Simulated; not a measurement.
# In2PN: the band gap up the ladder of functionals

An exercise on one series of results from a longer session: the logs are not shown, and one member is left open.

Program: an electronic-structure code. PAW datasets, plane waves. (Calculated; spin-unpolarised; the phase may be known or hypothetical.)

### The cell

The cell was relaxed beforehand with r2SCAN.

It is orthorhombic, Pmn2_1 (No. 31); conventional cell a = 3.812 Å, b = 6.771 Å, c = 6.219 Å, 20.07 Å³ an atom. Around N lie 4 In at 2.17–2.26 Å; around P lie 4 In at 2.49–2.55 Å; around In lie 3 N at 2.22–2.26 Å and 1 P at 2.55 Å; around In lie 1 N at 2.17 Å and 3 P at 2.49–2.51 Å.

Structure file:

```cif
data_structure
_symmetry_space_group_name_H-M 'Pmn2_1'
_symmetry_Int_Tables_number 31
_cell_length_a 3.8117
_cell_length_b 6.7715
_cell_length_c 6.2191
_cell_angle_alpha 90.000
_cell_angle_beta 90.000
_cell_angle_gamma 90.000
_cell_volume 160.52
loop_
_atom_site_label
_atom_site_type_symbol
_atom_site_symmetry_multiplicity
_atom_site_Wyckoff_symbol
_atom_site_fract_x
_atom_site_fract_y
_atom_site_fract_z
_atom_site_occupancy
N1 N 2 a 0.00000 0.92807 0.98967 1
P1 P 2 a 0.50000 0.39532 0.00566 1
In1 In 2 a 0.00000 0.95135 0.34557 1
In2 In 2 a 0.50000 0.38428 0.40910 1
```

The first run:

File input.yaml:

```yaml
crystal:
  lattice:
    - [3.8117302553, 0.0, 0.0]
    - [0.0, 6.7714890646, 0.0]
    - [0.0, 0.0, 6.2190544502]
  atoms:
    - { symbol: "N", position: [0.0, 0.9280655036, -0.0103252111] }
    - { symbol: P, position: [0.5, 0.3953243089, 0.0056612724] }
    - { symbol: "N", position: [0.5, 0.0719344964, 0.4896747889] }
    - { symbol: P, position: [0.0, 0.6046756911, 0.5056612724] }
    - { symbol: In, position: [0.0, 0.951353039, 0.3455668014] }
    - { symbol: In, position: [0.5, 0.3842800736, 0.4090971372] }
    - { symbol: In, position: [0.5, 0.048646961, 0.8455668014] }
    - { symbol: In, position: [0.0, 0.6157199264, 0.9090971372] }
kpoints:
  mp_grid: { grid: [6, 4, 4] }
  band_path:
    path:
      - [[0.0, 0.0, 0.0], [0.5, 1.259188833799e-34, 2.891953921432e-34], [0.5, 0.5, -9.543719736894e-19], [-3.283499577386e-51, 0.5, -9.543719736894e-19], [0.0, 0.0, 0.0], [1.702870963385e-51, 2.279878473488e-35, 0.5], [0.5, 2.680158012932e-34, 0.5], [0.5, 0.5, 0.5], [-5.103268481939e-51, 0.5, 0.5], [1.702870963385e-51, 2.279878473488e-35, 0.5]]
      - [[0.5, 1.259188833799e-34, 2.891953921432e-34], [0.5, 2.680158012932e-34, 0.5]]
      - [[-3.283499577386e-51, 0.5, -9.543719736894e-19], [-5.103268481939e-51, 0.5, 0.5]]
      - [[0.5, 0.5, -9.543719736894e-19], [0.5, 0.5, 0.5]]
    npoints: 10
hamiltonian:
  xc: pbe
scf:
  occupations: { method: fermi_dirac, width: 0.02 }
  n_extra_bands: 6
output:
  forces: true
  stress: true
  eigenvalues: true
```

Run with:

```bash
> dft run input.yaml --threads 4 --pin off --max-ram 6451MiB --backend cpu --events-out ev --progress --plain --runs-dir out
```

Among the steps run: PBE bands along the symmetry lines; Single point with r2SCAN; HSE06; PBE+SOC.

One table of the session follows, with a row left open; its other results are not shown here.

| level | gap (eV) |
| --- | --- |
| PBE | ? |
| r2SCAN | 0.06 |
| HSE06 | 0.08 |
| PBE+SOC | -0.01 |

**Question.** Estimate the row for PBE.

As computed: gap (eV): -0.02. In the column «gap (eV)» it is the lowest.

Meshes: PBE 6×4×4, r2SCAN 6×4×4, HSE06 4×2×2, PBE+SOC 6×4×4

PBE finds no gap, while r2SCAN, HSE06 open one of up to 0.08 eV: the level of theory decides whether this is called a metal. Gaps so small come from a few k-points and lie within the sampling error.

Limits of these values: Warnings in the runs' records: stress scf threshold loose, stress exchange threshold loose.

Time and hardware: 4 timed runs behind this (inputs of 8 atoms) took 5.7 to 36 s of wall time each, on 4 threads of AMD EPYC 9R45 (Zen 5). Among them: PBE band structure, 5.7 s; r2SCAN single point, 6.2 s; HSE06 single point, 36 s. This isn't a like-for-like benchmark. The hosts were shared, so the times are rough. The program was a development build.
